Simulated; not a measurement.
# Li2O: the cost of one run

Method: DFT PBE, scalar-relativistic, plane waves, PAW.

## (1) The structure to begin with

It takes space group C2/m (No. 12, monoclinic). Conventional cell: a = 11.412 Å, b = 6.498 Å, c = 6.153 Å, α = 90.00°, β = 90.00°, γ = 90.00°. Li (site symmetry -1) has 2 O at 1.85 Å as nearest neighbours. Li (site symmetry m) is surrounded by 2 O at 1.58 to 2.03 Å. Around Li (site symmetry m) lie 1 O at 1.47 Å. Around Li (site symmetry 2) lie 2 O at 1.52 to 1.73 Å. O (site symmetry m) is surrounded by 4 Li at 1.47 to 1.85 Å. O (site symmetry 2/m) has 4 Li at 1.52 to 2.03 Å as nearest neighbours. Around O (site symmetry 2/m) lie 4 Li at 1.73 to 2.13 Å.

As a file:

```
Li O
1.0
     5.70603   -3.24894    0.00000
     5.70603    3.24894    0.00000
     0.00000    0.00000    6.15261
Li O
8 4
Direct
  0.00000 0.50000 0.50000
  0.50000 0.00000 0.50000
  0.36817 0.36817 0.22043
  0.14269 0.14269 0.22417
  0.63183 0.63183 0.77957
  0.85731 0.85731 0.77583
  0.26675 0.73325 0.00000
  0.73325 0.26675 0.00000
  0.25000 0.25000 0.35541
  0.75000 0.75000 0.64459
  0.50000 0.50000 0.00000
  0.00000 0.00000 0.00000
```

Recipe of the guess: 4-connected net, bridging atoms on its edges, bridges bent (C2/m, No. 12). Lengths come from tabulated atomic sizes and are only a guess.

## (2) The guess as it stands, on a coarse mesh

Input file input.yaml:

```yaml
crystal:
  lattice:
    - [5.70602864, -3.24893816, 0.0]
    - [5.70602864, 3.24893816, 0.0]
    - [0.0, 0.0, 6.15260804]
  atoms:
    - { symbol: Li, position: [0.0, 0.5, 0.5] }
    - { symbol: Li, position: [0.5, 0.0, 0.5] }
    - { symbol: Li, position: [0.36817459, 0.36817459, 0.22042957] }
    - { symbol: Li, position: [0.14269381, 0.14269381, 0.22416849] }
    - { symbol: Li, position: [0.63182541, 0.63182541, 0.77957043] }
    - { symbol: Li, position: [0.85730619, 0.85730619, 0.77583151] }
    - { symbol: Li, position: [0.26674747, 0.73325253, 0.0] }
    - { symbol: Li, position: [0.73325253, 0.26674747, 0.0] }
    - { symbol: O, position: [0.25, 0.25, 0.35540738] }
    - { symbol: O, position: [0.75, 0.75, 0.64459262] }
    - { symbol: O, position: [0.5, 0.5, 0.0] }
    - { symbol: O, position: [0.0, 0.0, 0.0] }
basis:
  ecutwfc: 420
kpoints:
  mp_grid: { grid: [4, 4, 4] }
hamiltonian:
  xc: pbe
scf:
  occupations: { method: gaussian, width: 0.1 }
  lower_state_search: "off"
output:
  forces: true
  stress: true
  eigenvalues: true
```

The run is started by

```
> dft run input.yaml --threads 1 --pin off --max-ram 2560MiB --backend cpu --events-out ev --progress --plain --runs-dir out
```

Q: Estimate wall time and peak memory on 1 thread of Arm Neoverse V1, shared host.

About 12 s, with a peak of 0.47 GiB.
